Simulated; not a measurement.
# C4H5FS2: molecular dynamics

The plan is to follow the molecule's vibrations and see whether its bonds hold. The start is relaxed first. Runs: 40 steps of 3 fs at constant energy, with velocities drawn for 1500 K; 115 steps of 0.5 fs under a Langevin thermostat at 3000 K. SMILES of the start: FC1C=CC1SS.

All numbers below are computed with an electronic-structure code (UKS B3LYP/STO-3G).

### Step 1. Starting point

Bond lengths: F1–C2 1.342 Å, C2–C3 1.494 Å, C3–C4 1.405 Å, C2–C5 1.567 Å, C4–C5 1.564 Å, C5–S6 1.871 Å, S6–S7 2.061 Å, C2–H8 1.065 Å, C3–H9 1.099 Å, C4–H10 1.009 Å, C5–H11 1.067 Å, S7–H12 1.337 Å. Angles (14 of 20 angles, heavy atoms first): F1–C2–C3 115.5°, F1–C2–C5 119.5°, C3–C2–C5 85.6°, C2–C3–C4 97.2°, C3–C4–C5 88.7°, C2–C5–C4 88.1°, C2–C5–S6 112.1°, C4–C5–S6 113.4°, C5–S6–S7 101.5°, F1–C2–H8 112.4°, C3–C2–H8 111.8°, C5–C2–H8 109.4°, C2–C3–H9 132.6°, C4–C3–H9 129.4°.

Coordinates:

```xyz
12

F    -1.6470   -0.6375    1.6004
C    -1.1917   -0.8539    0.3568
C     0.0730   -1.6432    0.2641
C     0.8724   -0.6319   -0.2959
C    -0.3979    0.2771   -0.3817
S    -0.2699    1.8342    0.6484
S     0.9953    2.9835   -0.5027
H    -1.9456   -1.2367   -0.2910
H     0.3649   -2.6296    0.6516
H     1.8324   -0.5301   -0.5891
H    -0.7849    0.4869   -1.3540
H     2.1761    2.5259   -0.0729
```

### Step 2. Relaxing the start

input.yaml reads:

```yaml
crystal:
  periodic: [false, false, false]
  atoms:
    - { symbol: F, position_ang: [-1.647, -0.6375, 1.6004] }
    - { symbol: C, position_ang: [-1.1917, -0.8539, 0.3568] }
    - { symbol: C, position_ang: [0.073, -1.6432, 0.2641] }
    - { symbol: C, position_ang: [0.8724, -0.6319, -0.2959] }
    - { symbol: C, position_ang: [-0.3979, 0.2771, -0.3817] }
    - { symbol: S, position_ang: [-0.2699, 1.8342, 0.6484] }
    - { symbol: S, position_ang: [0.9953, 2.9835, -0.5027] }
    - { symbol: H, position_ang: [-1.9456, -1.2367, -0.291] }
    - { symbol: H, position_ang: [0.3649, -2.6296, 0.6516] }
    - { symbol: H, position_ang: [1.8324, -0.5301, -0.5891] }
    - { symbol: H, position_ang: [-0.7849, 0.4869, -1.354] }
    - { symbol: H, position_ang: [2.1761, 2.5259, -0.0729] }
magnetization:
  spin_polarized: true
basis:
  gaussian: { orbitals: STO-3G }
hamiltonian:
  xc: b3lyp
relax:
  f_tol: 0.02
  max_steps: 40
```

Command:

```sh
dft run input.yaml --threads 1 --pin off --max-ram 2048MiB --backend cpu --events-out ev --progress --plain --runs-dir out
```

The log of the run (excerpt; [...] marks lines left out):

```text
Warning: RAYON_NUM_THREADS=1 ignored (pool sized by the plan → 1); use --threads N
[...]
Functional definition: B3LYP
[...]
692 factors; integrals over basis functions are off by at most 1.2e-5 eV
[...]
mean field -28283.18676269 eV, -1039.3879424963 hartree, gradient 4.2e-5 eV, S^2 0.000000; 0 other end points of the search recorded, 0 dependent functions left out
[...]
reference -28283.18696461 eV, -1039.3879499167 hartree; 35, 35 occupied and 13, 13 virtual orbitals, 692 factors
relax step   1: F+E_penalty+E_count = -28283.18676269 eV  Δ(F+E_penalty+E_count) = +0.000e0 eV  max|allowed force component| = 8.027e0 eV/Å  Δτ_max = 0.0000 Å  (27 SCF iters, accepted)
[...]
relax step   4: F+E_penalty+E_count = -28283.92051487 eV  Δ(F+E_penalty+E_count) = +6.530e-2 eV  max|allowed force component| = 1.629e0 eV/Å  Δτ_max = 0.1439 Å  (28 SCF iters, rejected (line search))
[...]
relax step   7: F+E_penalty+E_count = -28284.02642010 eV  Δ(F+E_penalty+E_count) = -7.359e-4 eV  max|allowed force component| = 3.089e-2 eV/Å  Δτ_max = 0.0243 Å  (29 SCF iters, accepted)
[...]
relax step  10: F+E_penalty+E_count = -28284.02817834 eV  Δ(F+E_penalty+E_count) = -4.647e-4 eV  max|allowed force component| = 5.703e-2 eV/Å  Δτ_max = 0.0414 Å  (29 SCF iters, accepted)
[...]
relax step  13: F+E_penalty+E_count = -28284.02875132 eV  Δ(F+E_penalty+E_count) = -1.171e-4 eV  max|allowed force component| = 2.864e-2 eV/Å  Δτ_max = 0.0352 Å  (28 SCF iters, accepted)
[...]
692 factors; integrals over basis functions are off by at most 1.9e-5 eV
mean field -28284.02888229 eV, -1039.4188898207 hartree, gradient 1.5e-5 eV, S^2 0.000000; 1 other end points of the search recorded, 0 dependent functions left out
[...]
reference -28284.02908823 eV, -1039.4188973890 hartree; 35, 35 occupied and 13, 13 virtual orbitals, 692 factors
Total energy: -28284.02908823 eV, -1039.4188973890 hartree
Atom 0 at    -1.758173    -0.582442     1.602324 Å, force    -0.006877    -0.000056     0.003569 eV/Å
Atom 1 at    -1.203529    -0.867615     0.351299 Å, force     0.011606     0.002697    -0.003278 eV/Å
Atom 2 at     0.111575    -1.709284     0.314451 Å, force     0.002742     0.000112    -0.003607 eV/Å
Atom 3 at     0.837459    -0.739568    -0.269844 Å, force    -0.004471    -0.003583     0.003377 eV/Å
Atom 4 at    -0.300796     0.307399    -0.312790 Å, force    -0.004967     0.002583     0.003088 eV/Å
Atom 5 at    -0.166676     1.800356     0.763932 Å, force     0.006885     0.000296    -0.011601 eV/Å
Atom 6 at     0.858249     3.088870    -0.554485 Å, force     0.011709    -0.008779     0.011727 eV/Å
Atom 7 at    -1.998971    -1.240338    -0.345420 Å, force    -0.000197     0.000496     0.000725 eV/Å
Atom 8 at     0.324824    -2.740719     0.624282 Å, force    -0.000676     0.001918    -0.000233 eV/Å
Atom 9 at     1.873425    -0.688208    -0.631920 Å, force     0.000710     0.000104    -0.000087 eV/Å
Atom 10 at    -0.621175     0.595245    -1.334341 Å, force     0.000432    -0.000442     0.001702 eV/Å
Atom 11 at     2.120889     2.721003    -0.173487 Å, force    -0.016895     0.004653    -0.005381 eV/Å
Dipole moment:     0.190044    -0.173621    -0.195450 e Å
```

Wall time 2.5 min (1 thread of Arm Neoverse N1, shared host); peak memory 0.21 GiB.

Relaxation path:

```csv
step,energy from step 1 (eV),largest force component (eV/Å)
1,0.0000,8.0271
2,-0.7145,1.3870
3,-0.7991,0.7782
4x,-0.7338,1.6289
5,-0.8369,0.1621
6,-0.8389,0.0881
7,-0.8397,0.0309
8,-0.8402,0.0521
9,-0.8410,0.0736
10,-0.8414,0.0570
11x,-0.8414,0.1049
12,-0.8419,0.0274
13,-0.8420,0.0286
14,-0.8421,0.0224
15,-0.8421,0.0169
```

Step 1 is the start. 2 steps were tried and not accepted (4, 11; marked x where the table lists them).

After: Bond lengths: F1–C2 1.398 Å, C2–C3 1.562 Å, C3–C4 1.345 Å, C2–C5 1.624 Å, C4–C5 1.547 Å, C5–S6 1.846 Å, S6–S7 2.109 Å, C2–H8 1.121 Å, C3–H9 1.098 Å, C4–H10 1.099 Å, C5–H11 1.109 Å, S7–H12 1.369 Å. Angles (14 of 20 angles, heavy atoms first): F1–C2–C3 117.7°, F1–C2–C5 116.0°, C3–C2–C5 85.0°, C2–C3–C4 94.4°, C3–C4–C5 95.9°, C2–C5–C4 84.7°, C2–C5–S6 112.8°, C4–C5–S6 118.5°, C5–S6–S7 99.5°, F1–C2–H8 110.0°, C3–C2–H8 113.8°, C5–C2–H8 112.4°, C2–C3–H9 131.5°, C4–C3–H9 134.0°.

### Step 3. Run 1

40 steps of 3 fs at constant energy, with velocities drawn for 1500 K, from the relaxed start.

input.yaml reads:

```yaml
crystal:
  periodic: [false, false, false]
  atoms:
    - { symbol: F, position_ang: [-1.758173, -0.582442, 1.602324] }
    - { symbol: C, position_ang: [-1.203529, -0.867615, 0.351299] }
    - { symbol: C, position_ang: [0.111575, -1.709284, 0.314451] }
    - { symbol: C, position_ang: [0.837459, -0.739568, -0.269844] }
    - { symbol: C, position_ang: [-0.300796, 0.307399, -0.31279] }
    - { symbol: S, position_ang: [-0.166676, 1.800356, 0.763932] }
    - { symbol: S, position_ang: [0.858249, 3.08887, -0.554485] }
    - { symbol: H, position_ang: [-1.998971, -1.240338, -0.34542] }
    - { symbol: H, position_ang: [0.324824, -2.740719, 0.624282] }
    - { symbol: H, position_ang: [1.873425, -0.688208, -0.63192] }
    - { symbol: H, position_ang: [-0.621175, 0.595245, -1.334341] }
    - { symbol: H, position_ang: [2.120889, 2.721003, -0.173487] }
magnetization:
  spin_polarized: true
basis:
  gaussian: { orbitals: STO-3G }
hamiltonian:
  xc: b3lyp
md:
  timestep: 3.0
  n_steps: 40
  ensemble: nve
  temperature: 1500.0
  initial_velocities: maxwell_boltzmann
  seed: 781079
```

Command:

```sh
dft run input.yaml --threads 1 --pin off --max-ram 2048MiB --backend cpu --events-out ev --progress --plain --runs-dir out
```

The log of the run (excerpt; [...] marks lines left out):

```text
Warning: RAYON_NUM_THREADS=1 ignored (pool sized by the plan → 1); use --threads N
[...]
[... 1 set-up line as earlier in the session ...]
[...]
692 factors; integrals over basis functions are off by at most 1.4e-5 eV
[...]
mean field -28284.02889166 eV, -1039.4188901650 hartree, gradient 1.5e-5 eV, S^2 0.000000; 0 other end points of the search recorded, 0 dependent functions left out
[...]
reference -28284.02909731 eV, -1039.4188977226 hartree; 35, 35 occupied and 13, 13 virtual orbitals, 692 factors
md step     0: t =     0.00 fs  T =  1500.0 K  F+E_penalty+E_count = -28284.02889166 eV  E_kin = 1.938900 eV  conserved = -28282.08999167 eV  (26 SCF iters)
[...]
md step    10: t =    30.00 fs  T = 70792.9 K  F+E_penalty+E_count = -28269.33579429 eV  E_kin = 91.506872 eV  conserved = -28177.82892071 eV  (45 SCF iters)
[...]
Atom 2 at    -1.273721    -1.670504     1.277402 Å, force     3.385195    -0.187484    -0.774646 eV/Å
Atom 3 at    -0.113164    -2.737354     0.783694 Å, force    -4.944228     4.587565     1.656429 eV/Å
Atom 4 at    -1.519746     0.972850     0.203704 Å, force     1.569877    -2.820276    -1.239154 eV/Å
Atom 5 at    -0.188040     2.295158     0.514529 Å, force    -2.130690     0.951586     0.532274 eV/Å
Atom 6 at    -1.158073     4.110331     0.275207 Å, force     0.654953    -0.915699     0.229065 eV/Å
Atom 7 at    -4.739791    -1.412504    -3.468430 Å, force    -0.000076    -0.000051    -0.000084 eV/Å
Atom 8 at    -1.172946    -1.507017     2.426274 Å, force    -0.250379    -1.184938    -1.374347 eV/Å
Atom 9 at    99.674941   -30.021678   -42.468859 Å, force    -0.000002    -0.000002    -0.000000 eV/Å
Atom 10 at    -1.052980     0.567850    -0.743513 Å, force    -0.466938    -0.190866     0.542806 eV/Å
Atom 11 at    51.250324   -20.033885   -17.843036 Å, force     0.000002    -0.000002    -0.000000 eV/Å
Dipole moment:     0.103791     0.085903     0.083684 e Å
```

It took 11 min on 1 thread of Arm Neoverse N1, shared host; peak memory 0.22 GiB.

### Step 4. Frames and traces

One step in 3; energies are changes from step 0:

```csv
time (fs),T (K),potential energy change (meV/atom),total energy change (meV/atom)
0.0,1500,0.0,0.00
9.0,927,150.9,89.14
18.0,1676,259.4,278.39
27.0,72600,995.8,8654.44
36.0,71424,1131.3,8663.30
45.0,70540,1226.8,8663.55
54.0,69953,1289.4,8662.95
63.0,71083,1170.0,8665.27
72.0,70853,1198.0,8668.47
81.0,69977,1305.9,8682.11
90.0,70822,1600.2,9067.31
99.0,70441,1632.5,9058.58
108.0,70132,1691.2,9084.08
117.0,70154,1677.9,9073.04
120.0,70001,1684.7,9063.37
```

time (fs), T (K) and a bar:
```
      0.0       1500 
      6.0       1002 
      9.0        927 
     15.0        704 
     21.0       2792 #
     27.0      72600 ##############################
     30.0      70793 #############################
     36.0      71424 ##############################
     42.0      70524 #############################
     48.0      70339 #############################
     51.0      70070 #############################
     57.0      69786 #############################
     63.0      71083 #############################
     69.0      70938 #############################
     72.0      70853 #############################
     78.0      69714 #############################
     84.0      70697 #############################
     90.0      70822 #############################
     93.0      71004 #############################
     99.0      70441 #############################
    105.0      70647 #############################
    111.0      70868 #############################
    114.0      70689 #############################
    120.0      70001 #############################
```

Bonds that form or break, judged by distance (formed within 1.15 times the sum of covalent radii and held on average over 12 fs, broken when stretched by half; pairs already stretched at the start don't count as bonds):

```csv
time (fs),bond,event
24.0,S7–H12,breaks
27.0,C4–H10,breaks
54.0,C4–C5,breaks
87.0,C2–H8,breaks
```

On run 1: The run blows up, reaching 72600 K, so it describes no real motion.

### Step 5. Run 2

115 steps of 0.5 fs under a Langevin thermostat at 3000 K, from the relaxed start.

Edit input.yaml of step 3 so:

```diff
@@ -22,7 +22,8 @@
 md:
-  timestep: 3.0
-  n_steps: 40
-  ensemble: nve
-  temperature: 1500.0
+  timestep: 0.5
+  n_steps: 115
+  ensemble: nvt_langevin
+  temperature: 3000.0
   initial_velocities: maxwell_boltzmann
-  seed: 781079
+  seed: 322598
+  friction: 0.02
```

Command:

```sh
dft run input.yaml --threads 1 --pin off --max-ram 2048MiB --backend cpu --events-out ev --progress --plain --runs-dir out
```

The log of the run (excerpt; [...] marks lines left out):

```text
Warning: RAYON_NUM_THREADS=1 ignored (pool sized by the plan → 1); use --threads N
[...]
[... 1 set-up line as earlier in the session ...]
[...]
692 factors; integrals over basis functions are off by at most 1.4e-5 eV
[...]
mean field -28284.02889166 eV, -1039.4188901650 hartree, gradient 1.5e-5 eV, S^2 0.000000; 0 other end points of the search recorded, 0 dependent functions left out
[...]
reference -28284.02909731 eV, -1039.4188977226 hartree; 35, 35 occupied and 13, 13 virtual orbitals, 692 factors
md step     0: t =     0.00 fs  T =  2750.0 K  F+E_penalty+E_count = -28284.02889166 eV  E_kin = 4.265580 eV  (26 SCF iters)
[...]
md step    14: t =     7.00 fs  T =  1006.7 K  F+E_penalty+E_count = -28281.44615104 eV  E_kin = 1.561475 eV  (31 SCF iters)
[...]
md step    28: t =    14.00 fs  T =  1665.8 K  F+E_penalty+E_count = -28282.68839147 eV  E_kin = 2.583891 eV  (30 SCF iters)
[...]
md step    42: t =    21.00 fs  T =  1418.2 K  F+E_penalty+E_count = -28282.10194288 eV  E_kin = 2.199761 eV  (30 SCF iters)
[...]
md step    54: t =    27.00 fs  T =  1242.3 K  F+E_penalty+E_count = -28281.67808526 eV  E_kin = 1.927019 eV  (31 SCF iters)
md step    55: t =    27.50 fs  T =  1373.9 K  F+E_penalty+E_count = -28281.77500677 eV  E_kin = 2.131141 eV  (31 SCF iters)
```

### Step 6. More of the same log: dynamics from the start

The log, continued (excerpt; [...] marks lines left out):

```text
md step    56: t =    28.00 fs  T =  1549.8 K  F+E_penalty+E_count = -28281.93911885 eV  E_kin = 2.403913 eV  (32 SCF iters)
[...]
md step    71: t =    35.50 fs  T =  2154.3 K  F+E_penalty+E_count = -28282.27352875 eV  E_kin = 3.341606 eV  (31 SCF iters)
[...]
md step    86: t =    43.00 fs  T =  2212.3 K  F+E_penalty+E_count = -28281.85249848 eV  E_kin = 3.431577 eV  (32 SCF iters)
[...]
md step   101: t =    50.50 fs  T =  1992.8 K  F+E_penalty+E_count = -28281.17722609 eV  E_kin = 3.091080 eV  (31 SCF iters)
[...]
md step   114: t =    57.00 fs  T =  1897.1 K  F+E_penalty+E_count = -28279.79805090 eV  E_kin = 2.942579 eV  (32 SCF iters)
[...]
md step   115: t =    57.50 fs  T =  2132.6 K  F+E_penalty+E_count = -28279.92919511 eV  E_kin = 3.307864 eV  (31 SCF iters)
Total energy: -28279.92940806 eV, -1039.2682369217 hartree
[...]
Atom 2 at     0.225973    -1.914660    -0.208945 Å, force    -2.768165     3.468692    -0.491599 eV/Å
Atom 3 at     0.741009    -0.854240    -0.912314 Å, force     3.046483     2.447322    -1.371891 eV/Å
Atom 4 at    -0.507623     0.146977    -0.893755 Å, force     0.053001    -3.510553    -3.309363 eV/Å
Atom 5 at    -0.540010     1.459333     0.382469 Å, force     0.082037     2.137488    -0.202426 eV/Å
Atom 6 at     0.719291     2.890533    -0.426219 Å, force     0.142562    -0.431185    -6.130017 eV/Å
Atom 7 at    -2.186927    -1.510147    -0.132709 Å, force     0.128214     0.273749    -0.912530 eV/Å
Atom 8 at     0.368029    -3.005974    -0.124935 Å, force     0.461483     0.296776     0.376107 eV/Å
Atom 9 at     1.830438    -0.394579    -1.486253 Å, force    -3.764610    -2.669379     2.094641 eV/Å
Atom 10 at    -0.917191     0.000027    -2.098930 Å, force     0.823974     2.042991     3.865931 eV/Å
Atom 11 at     1.064896     3.467749     0.621602 Å, force     1.047921     1.707345     4.401915 eV/Å
Dipole moment:    -0.096994    -0.305935     0.000714 e Å
```

Run time: 18 min. Hardware: 1 thread of Arm Neoverse N1, shared host; peak memory 0.21 GiB.

### Step 7. The trajectory

The trajectory, every 9 steps (energies from step 0):

| time (fs) | T (K) | potential energy change (meV/atom) |
| --- | --- | --- |
| 0.0 | 2750 | 0.0 |
| 4.5 | 1692 | 146.3 |
| 9.0 | 1148 | 196.1 |
| 13.5 | 1668 | 112.9 |
| 18.0 | 1566 | 107.8 |
| 22.5 | 1370 | 160.2 |
| 27.0 | 1242 | 195.9 |
| 31.5 | 1896 | 168.8 |
| 36.0 | 2061 | 157.3 |
| 40.5 | 1615 | 215.1 |
| 45.0 | 2253 | 239.6 |
| 49.5 | 2530 | 207.4 |
| 54.0 | 2601 | 249.2 |
| 57.5 | 2133 | 341.6 |

time (fs), T (K) and a bar:
```
      0.0       2750 ##############################
      2.5       2275 ######################
      5.0       1684 ###########
      7.5       1069 
     10.0       1070 
     12.5       1585 #########
     15.0       1636 ##########
     17.5       1648 ##########
     20.0       1514 ########
     22.5       1370 #####
     25.0       1526 ########
     27.5       1374 #####
     30.0       1900 ###############
     32.5       2234 #####################
     35.0       2126 ###################
     37.5       1691 ###########
     40.0       1526 ########
     42.5       2208 ####################
     45.0       2253 #####################
     47.5       2388 ########################
     50.0       2226 #####################
     52.5       2122 ###################
     55.0       2472 #########################
     57.5       2133 ###################
```

(Continued in part 2 of 2.)
